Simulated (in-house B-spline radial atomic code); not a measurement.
**Er¹¹⁺: excited configurations**

Aim: the energies of several excited configurations of Er¹¹⁺ above a reference configuration, each from its own self-consistent run.

The numbers are computed with in-house B-spline radial atomic code version 1 (Dirac-Hartree-Fock, average of configuration, Fermi nucleus, basis-set limit), except any that are marked as measured or tabulated.

**1. What is computed**

| Item | Value |
| --- | --- |
| element | erbium (Z = 68) |
| charge | +11 |
| electrons | 57 |
| configuration | [Kr] 4d10 4f9 5s2 |
| Hamiltonian | Dirac-Coulomb |
| nucleus | Fermi, rms radius 5.252 fm |

The outer shells:

[Kr] 4d10 4f9 5s2
```
[Kr] core
4d [↑↓][↑↓][↑↓][↑↓][↑↓]
4f [↑↓][↑↓][↑ ][↑ ][↑ ][↑ ][↑ ]
5s [↑↓]
```

The boxes draw the filling by Hund's rule, which heavy ions in jj coupling don't follow; these runs average over all states of the configuration.

The run's settings:

```ini
Z = 68
electrons = 57.0
configuration = [Kr] 4d10 4f9 5s2
hamiltonian = dirac
method = hf
spin_polarised = False
nucleus = fermi
rms_radius = 5.2516
mass_number = 166
atomic_mass = 165.930301067
speed_of_light = 137.035999084
```

This reference run was done before. Its total energy is -13056.547973 hartree, and its levels are (the highest eight at most):

```tsv
orbital	occupation	energy (eV)	<r> (bohr)
4s1/2	2	-676.55	0.5057
4p1/2	2	-588.37	0.5154
4p3/2	4	-543.12	0.5436
4d3/2	4	-397.79	0.5663
4d5/2	6	-389.33	0.5764
5s1/2	2	-230.87	1.109
4f5/2	3.85714	-214.84	0.6439
4f7/2	5.14286	-213.51	0.6497
```

**2. Run with [Kr] 4d10 4f8 5s2 9f1**

The settings differ from step 1 so:

```diff
@@ -2,3 +2,3 @@
 electrons = 57.0
-configuration = [Kr] 4d10 4f9 5s2
+configuration = [Kr] 4d10 4f8 5s2 9f1
 hamiltonian = dirac
```

Main fields of the result record, rounded:

```text
status: converged
scf [iteration, energy, orbital gradient]:
  - [1, -12972.5871929, 2.13]
  - [2, -13026.275941, 1.39]
  - [3, -13047.9514613, 0.361]
  - [4, -13049.7387044, 0.129]
  - [5, -13049.829685, 0.0525]
  - [6, -13049.8623046, 0.00439]
  - [7, -13049.8623763, 0.000456]
  - [8, -13049.8623781, 4.16e-05]
  - [9, -13049.8623781, 2.35e-06]
  - [10, -13049.8623781, 1.46e-07]
energy [hartree]: {"total": -13049.8623781, "kinetic": 14402.7056088, "nuclear": -31806.8810133, "coulomb": 4617.20291818, "exact_exchange": -262.889891745}
breit [hartree]: {"gaunt": 14.28615, "retardation": -1.50657, "frequency_dependence": -0.2151873}
qed [hartree]: {"self_energy": 10.17104, "uehling": -1.743457, "wichmann_kroll": 0.06072709}
recoil [hartree]: 0.02739763
total_with_corrections [hartree]: -13028.7822795
orbitals [hartree, bohr; first row names the columns]:
  - ["name", "occ", "eps", "<r>"]
  - ["1s1/2", 2.0, -2134.029, 0.020368]
  - ["2s1/2", 2.0, -370.38005, 0.085825]
  - ["2p1/2", 2.0, -352.36147, 0.071556]
  - ["2p3/2", 4.0, -318.5855, 0.078792]
  - ["3s1/2", 2.0, -91.798405, 0.22416]
  - ["3p1/2", 2.0, -83.894225, 0.21431]
  - ["3p3/2", 4.0, -76.671566, 0.22776]
  - ["3d3/2", 4.0, -63.369057, 0.20106]
  - ["3d5/2", 6.0, -61.810226, 0.20524]
  - ["4s1/2", 2.0, -25.896793, 0.50405]
  - ["4p1/2", 2.0, -22.64519, 0.51331]
  - ["4p3/2", 4.0, -20.966916, 0.54107]
  - ["4d3/2", 4.0, -15.599057, 0.56181]
  - ["4d5/2", 6.0, -15.283771, 0.57161]
  - ["4f5/2", 3.4286, -8.8764066, 0.62577]
  - ["4f7/2", 4.5714, -8.8250223, 0.63105]
  - ["5s1/2", 2.0, -9.1898815, 1.0862]
  - ["9f5/2", 0.42857, -1.0512933, 8.0732]
  - ["9f7/2", 0.57143, -1.0500541, 8.0831]
sum_r [bohr^k]: {"-1": 467.7657, "1": 29.65186, "2": 86.96091}
energy_minus_base [hartree]: 6.68559512
energy_minus_base_with_corrections [hartree]: 6.68956078
```

It took 1.2 s on 1 thread, shared host.

energy_minus_base is the energy less that of the reference run.

**3. Configuration [Kr] 4d10 4f8 5s2 6f1**

The settings differ from step 2 so:

```diff
@@ -2,3 +2,3 @@
 electrons = 57.0
-configuration = [Kr] 4d10 4f8 5s2 9f1
+configuration = [Kr] 4d10 4f8 5s2 6f1
 hamiltonian = dirac
```

Results of the run:

```text
status: converged
scf [iteration, energy, orbital gradient]:
  - [1, -12974.5765584, 2.13]
  - [2, -13027.3017283, 1.39]
  - [3, -13049.5005596, 0.358]
  - [4, -13051.2945971, 0.127]
  - [5, -13051.3762216, 0.0512]
  - [6, -13051.4096493, 0.00453]
  - [7, -13051.4097533, 0.00054]
  - [8, -13051.4097545, 5.7e-05]
  - [9, -13051.4097545, 3.06e-06]
  - [10, -13051.4097545, 1.74e-07]
energy [hartree]: {"total": -13051.4097545, "kinetic": 14404.2269578, "nuclear": -31823.6217468, "coulomb": 4630.90545227, "exact_exchange": -262.920417777}
breit [hartree]: {"gaunt": 14.28601, "retardation": -1.506563, "frequency_dependence": -0.2151834}
qed [hartree]: {"self_energy": 10.17094, "uehling": -1.743443, "wichmann_kroll": 0.0607266}
recoil [hartree]: 0.027401
total_with_corrections [hartree]: -13030.3298739
orbitals [hartree, bohr; first row names the columns]:
  - ["name", "occ", "eps", "<r>"]
  - ["1s1/2", 2.0, -2133.7821, 0.020368]
  - ["2s1/2", 2.0, -370.13124, 0.085825]
  - ["2p1/2", 2.0, -352.11308, 0.071556]
  - ["2p3/2", 4.0, -318.3369, 0.078791]
  - ["3s1/2", 2.0, -91.548523, 0.22416]
  - ["3p1/2", 2.0, -83.64448, 0.21431]
  - ["3p3/2", 4.0, -76.421983, 0.22776]
  - ["3d3/2", 4.0, -63.119525, 0.20106]
  - ["3d5/2", 6.0, -61.560705, 0.20525]
  - ["4s1/2", 2.0, -25.654026, 0.50414]
  - ["4p1/2", 2.0, -22.402871, 0.51341]
  - ["4p3/2", 4.0, -20.725419, 0.5412]
  - ["4d3/2", 4.0, -15.358336, 0.56203]
  - ["4d5/2", 6.0, -15.043306, 0.57184]
  - ["4f5/2", 3.4286, -8.6378239, 0.6264]
  - ["4f7/2", 4.5714, -8.5865958, 0.63171]
  - ["5s1/2", 2.0, -8.9662936, 1.088]
  - ["6f5/2", 0.42857, -2.6013003, 2.9794]
  - ["6f7/2", 0.57143, -2.5963007, 2.9858]
sum_r [bohr^k]: {"-1": 468.0119, "1": 24.56788, "2": 23.70002}
energy_minus_base [hartree]: 5.13821868
energy_minus_base_with_corrections [hartree]: 5.14196641
```

Run time: 1.1 s. Hardware: 1 thread, shared host.

**4. [Kr] 4d10 4f8 5s2 7g1**

The settings differ from step 3 so:

```diff
@@ -2,3 +2,3 @@
 electrons = 57.0
-configuration = [Kr] 4d10 4f8 5s2 6f1
+configuration = [Kr] 4d10 4f8 5s2 7g1
 hamiltonian = dirac
```

Results of the run:

```text
status: converged
scf [iteration, energy, orbital gradient]:
  - [1, -12972.9021399, 2.13]
  - [2, -13026.1515485, 1.4]
  - [3, -13048.4039852, 0.358]
  - [4, -13050.2013583, 0.128]
  - [5, -13050.2829129, 0.051]
  - [6, -13050.3168303, 0.00453]
  - [7, -13050.3169489, 0.00053]
  - [8, -13050.31695, 6.32e-05]
  - [9, -13050.31695, 3.37e-06]
  - [10, -13050.31695, 1.97e-07]
energy [hartree]: {"total": -13050.31695, "kinetic": 14403.1633815, "nuclear": -31812.5964179, "coulomb": 4622.00568752, "exact_exchange": -262.889601089}
breit [hartree]: {"gaunt": 14.28615, "retardation": -1.506568, "frequency_dependence": -0.2151894}
qed [hartree]: {"self_energy": 10.17104, "uehling": -1.743457, "wichmann_kroll": 0.06072709}
recoil [hartree]: 0.02739919
total_with_corrections [hartree]: -13029.2368444
orbitals [hartree, bohr; first row names the columns]:
  - ["name", "occ", "eps", "<r>"]
  - ["1s1/2", 2.0, -2133.945, 0.020368]
  - ["2s1/2", 2.0, -370.29651, 0.085825]
  - ["2p1/2", 2.0, -352.27785, 0.071556]
  - ["2p3/2", 4.0, -318.50193, 0.078792]
  - ["3s1/2", 2.0, -91.714704, 0.22416]
  - ["3p1/2", 2.0, -83.810553, 0.21431]
  - ["3p3/2", 4.0, -76.587765, 0.22776]
  - ["3d3/2", 4.0, -63.28536, 0.20105]
  - ["3d5/2", 6.0, -61.726501, 0.20524]
  - ["4s1/2", 2.0, -25.809306, 0.50402]
  - ["4p1/2", 2.0, -22.557655, 0.51328]
  - ["4p3/2", 4.0, -20.879082, 0.54103]
  - ["4d3/2", 4.0, -15.51116, 0.56177]
  - ["4d5/2", 6.0, -15.195798, 0.57156]
  - ["4f5/2", 3.4286, -8.7885754, 0.62582]
  - ["4f7/2", 4.5714, -8.7371666, 0.63111]
  - ["5s1/2", 2.0, -9.1019656, 1.0867]
  - ["7g7/2", 0.44444, -1.5050822, 5.103]
  - ["7g9/2", 0.55556, -1.5052346, 5.1023]
sum_r [bohr^k]: {"-1": 467.8497, "1": 26.67619, "2": 43.25848}
energy_minus_base [hartree]: 6.23102318
energy_minus_base_with_corrections [hartree]: 6.23499587
```

Run time: 1.4 s. Hardware: 1 thread, shared host.

**5. Run with [Kr] 4d10 4f8 5s2 8s1**

The settings differ from step 4 so:

```diff
@@ -2,3 +2,3 @@
 electrons = 57.0
-configuration = [Kr] 4d10 4f8 5s2 7g1
+configuration = [Kr] 4d10 4f8 5s2 8s1
 hamiltonian = dirac
```

Results of the run:

```text
status: converged
scf [iteration, energy, orbital gradient]:
  - [1, -12973.5448762, 2.13]
  - [2, -13026.6486145, 1.43]
  - [3, -13048.925275, 0.358]
  - [4, -13050.7158895, 0.124]
  - [5, -13050.7946979, 0.0509]
  - [6, -13050.8285687, 0.00451]
  - [7, -13050.8286686, 0.000184]
  - [8, -13050.828669, 2.57e-05]
  - [9, -13050.828669, 7.64e-07]
  - [10, -13050.828669, 2.94e-08]
energy [hartree]: {"total": -13050.828669, "kinetic": 14403.8005025, "nuclear": -31814.9920207, "coulomb": 4623.26752409, "exact_exchange": -262.904674941}
breit [hartree]: {"gaunt": 14.2869, "retardation": -1.506649, "frequency_dependence": -0.2151774}
qed [hartree]: {"self_energy": 10.17173, "uehling": -1.743569, "wichmann_kroll": 0.0607309}
recoil [hartree]: 0.0274012
total_with_corrections [hartree]: -13029.7473033
orbitals [hartree, bohr; first row names the columns]:
  - ["name", "occ", "eps", "<r>"]
  - ["1s1/2", 2.0, -2133.9145, 0.020368]
  - ["2s1/2", 2.0, -370.26967, 0.085825]
  - ["2p1/2", 2.0, -352.24992, 0.071557]
  - ["2p3/2", 4.0, -318.47427, 0.078792]
  - ["3s1/2", 2.0, -91.69142, 0.22416]
  - ["3p1/2", 2.0, -83.786285, 0.21431]
  - ["3p3/2", 4.0, -76.563736, 0.22776]
  - ["3d3/2", 4.0, -63.260606, 0.20106]
  - ["3d5/2", 6.0, -61.701828, 0.20525]
  - ["4s1/2", 2.0, -25.790926, 0.50403]
  - ["4p1/2", 2.0, -22.538152, 0.51332]
  - ["4p3/2", 4.0, -20.859931, 0.54109]
  - ["4d3/2", 4.0, -15.491812, 0.56185]
  - ["4d5/2", 6.0, -15.176561, 0.57165]
  - ["4f5/2", 3.4286, -8.7691994, 0.62598]
  - ["4f7/2", 4.5714, -8.7178326, 0.63127]
  - ["5s1/2", 2.0, -9.088304, 1.0863]
  - ["8s1/2", 1.0, -2.0169166, 4.4911]
sum_r [bohr^k]: {"-1": 467.885, "1": 26.0663, "2": 36.02496}
energy_minus_base [hartree]: 5.71930415
energy_minus_base_with_corrections [hartree]: 5.72453696
```

Run time: 1.2 s. Hardware: 1 thread, shared host.

Radial density 4πr²n(r) and radial functions P(r) = rR(r):

```tsv
r (bohr)	4πr²n	4f7/2	8s1/2
0.00237	20.08	0.0000	0.0344
0.00376	37.05	0.0000	0.0459
0.00597	61.29	0.0000	0.0568
0.00949	85.61	0.0000	0.0609
0.0151	94.02	0.0002	0.0470
0.0240	84.22	0.0012	0.0029
0.0381	93.86	0.0061	-0.0640
0.0606	121.7	0.0278	-0.0949
0.0962	98.63	0.1071	-0.0029
0.153	105.4	0.3318	0.1342
0.243	78.91	0.7627	0.0149
0.386	52.44	1.2068	-0.1976
0.614	45.48	1.2084	0.1031
0.976	10.69	0.7029	0.1940
1.55	1.251	0.1878	-0.3575
2.46	0.1357	0.0136	0.3556
3.92	0.09807	0.0001	-0.3131
6.22	0.1355	0.0000	-0.3682
9.89	5.297e-05	0.0000	-0.0073
15.7	5.454e-10	0.0000	0.0000
```

On the record's full grid the radial density has clear maxima near r = 0.015, 0.061, 0.19, 0.49, 4.9 bohr.

X-ray form factor of the spherical density:

```tsv
sinθ/λ (1/Å)	f (electrons)
0	57.000
0.1	55.125
0.2	52.322
0.3	48.273
0.4	43.706
0.6	34.700
0.8	27.575
1	22.558
1.4	17.009
1.8	13.949
2.5	9.635
4	5.172
6	3.405
```

**6. Configuration [Kr] 4d10 4f8 5s2 7d1**

The settings differ from step 5 so:

```diff
@@ -2,3 +2,3 @@
 electrons = 57.0
-configuration = [Kr] 4d10 4f8 5s2 8s1
+configuration = [Kr] 4d10 4f8 5s2 7d1
 hamiltonian = dirac
```

Results of the run:

```text
status: converged
scf [iteration, energy, orbital gradient]:
  - [1, -12973.9986678, 2.13]
  - [2, -13026.5050065, 1.4]
  - [3, -13049.1746359, 0.361]
  - [4, -13050.9676624, 0.127]
  - [5, -13051.0458937, 0.0504]
  - [6, -13051.0792992, 0.00482]
  - [7, -13051.0794536, 0.000527]
  - [8, -13051.0794546, 6.22e-05]
  - [9, -13051.0794546, 3.72e-06]
  - [10, -13051.0794546, 2.31e-07]
energy [hartree]: {"total": -13051.0794546, "kinetic": 14403.9266929, "nuclear": -31818.3480643, "coulomb": 4626.25108386, "exact_exchange": -262.909167097}
breit [hartree]: {"gaunt": 14.28671, "retardation": -1.506669, "frequency_dependence": -0.2151857}
qed [hartree]: {"self_energy": 10.17099, "uehling": -1.743449, "wichmann_kroll": 0.0607268}
recoil [hartree]: 0.02740039
total_with_corrections [hartree]: -13029.9989277
orbitals [hartree, bohr; first row names the columns]:
  - ["name", "occ", "eps", "<r>"]
  - ["1s1/2", 2.0, -2133.8599, 0.020368]
  - ["2s1/2", 2.0, -370.21253, 0.085825]
  - ["2p1/2", 2.0, -352.19351, 0.071557]
  - ["2p3/2", 4.0, -318.41781, 0.078792]
  - ["3s1/2", 2.0, -91.63606, 0.22417]
  - ["3p1/2", 2.0, -83.731581, 0.21432]
  - ["3p3/2", 4.0, -76.509228, 0.22776]
  - ["3d3/2", 4.0, -63.206041, 0.20106]
  - ["3d5/2", 6.0, -61.647328, 0.20525]
  - ["4s1/2", 2.0, -25.737593, 0.50408]
  - ["4p1/2", 2.0, -22.486161, 0.51334]
  - ["4p3/2", 4.0, -20.808065, 0.54111]
  - ["4d3/2", 4.0, -15.440745, 0.56188]
  - ["4d5/2", 6.0, -15.125554, 0.57168]
  - ["4f5/2", 3.4286, -8.7181485, 0.62621]
  - ["4f7/2", 4.5714, -8.6668153, 0.63151]
  - ["5s1/2", 2.0, -9.0398099, 1.0869]
  - ["7d3/2", 0.4, -2.2756267, 3.7518]
  - ["7d5/2", 0.6, -2.2626084, 3.7746]
sum_r [bohr^k]: {"-1": 467.9343, "1": 25.34451, "2": 29.47746}
energy_minus_base [hartree]: 5.46851854
energy_minus_base_with_corrections [hartree]: 5.4729126
```

It took 1.2 s on 1 thread, shared host.

**7. The excitation energies**

| net move | configuration | energy above the reference (eV) | with Breit, QED, recoil (eV) | largest <r> (bohr) |
| --- | --- | --- | --- | --- |
| 4f → 6f | [Kr] 4d10 4f8 5s2 6f1 | 139.82 | 139.92 | 2.99 |
| 4f → 7d | [Kr] 4d10 4f8 5s2 7d1 | 148.81 | 148.93 | 3.77 |
| 4f → 8s | [Kr] 4d10 4f8 5s2 8s1 | 155.63 | 155.77 | 4.49 |
| 4f → 7g | [Kr] 4d10 4f8 5s2 7g1 | 169.55 | 169.66 | 5.10 |
| 4f → 9f | [Kr] 4d10 4f8 5s2 9f1 | 181.92 | 182.03 | 8.08 |

Quantum defects of the promoted electron, δ = n − ζ/√(−2ε) with ζ = 12 and ε its orbital energy in hartree:

| promotion | δ |
| --- | --- |
| 4f → 6f | 0.736 |
| 4f → 7d | 1.365 |
| 4f → 8s | 2.025 |
| 4f → 7g | 0.084 |
| 4f → 9f | 0.722 |

At the bottom stands 4f → 6f (139.82 eV), at the top 4f → 9f (181.92 eV). Of those tabulated, the defect is largest for 8s (2.03) and least for 7g (0.08): low angular momentum penetrates the core, high angular momentum stays outside it. Two partly filled shells share a symmetry and can mix in the average, which may lower the energy, for: 4f → 6f; 4f → 9f. These are averages over configurations, without correlation, not spectroscopic levels.
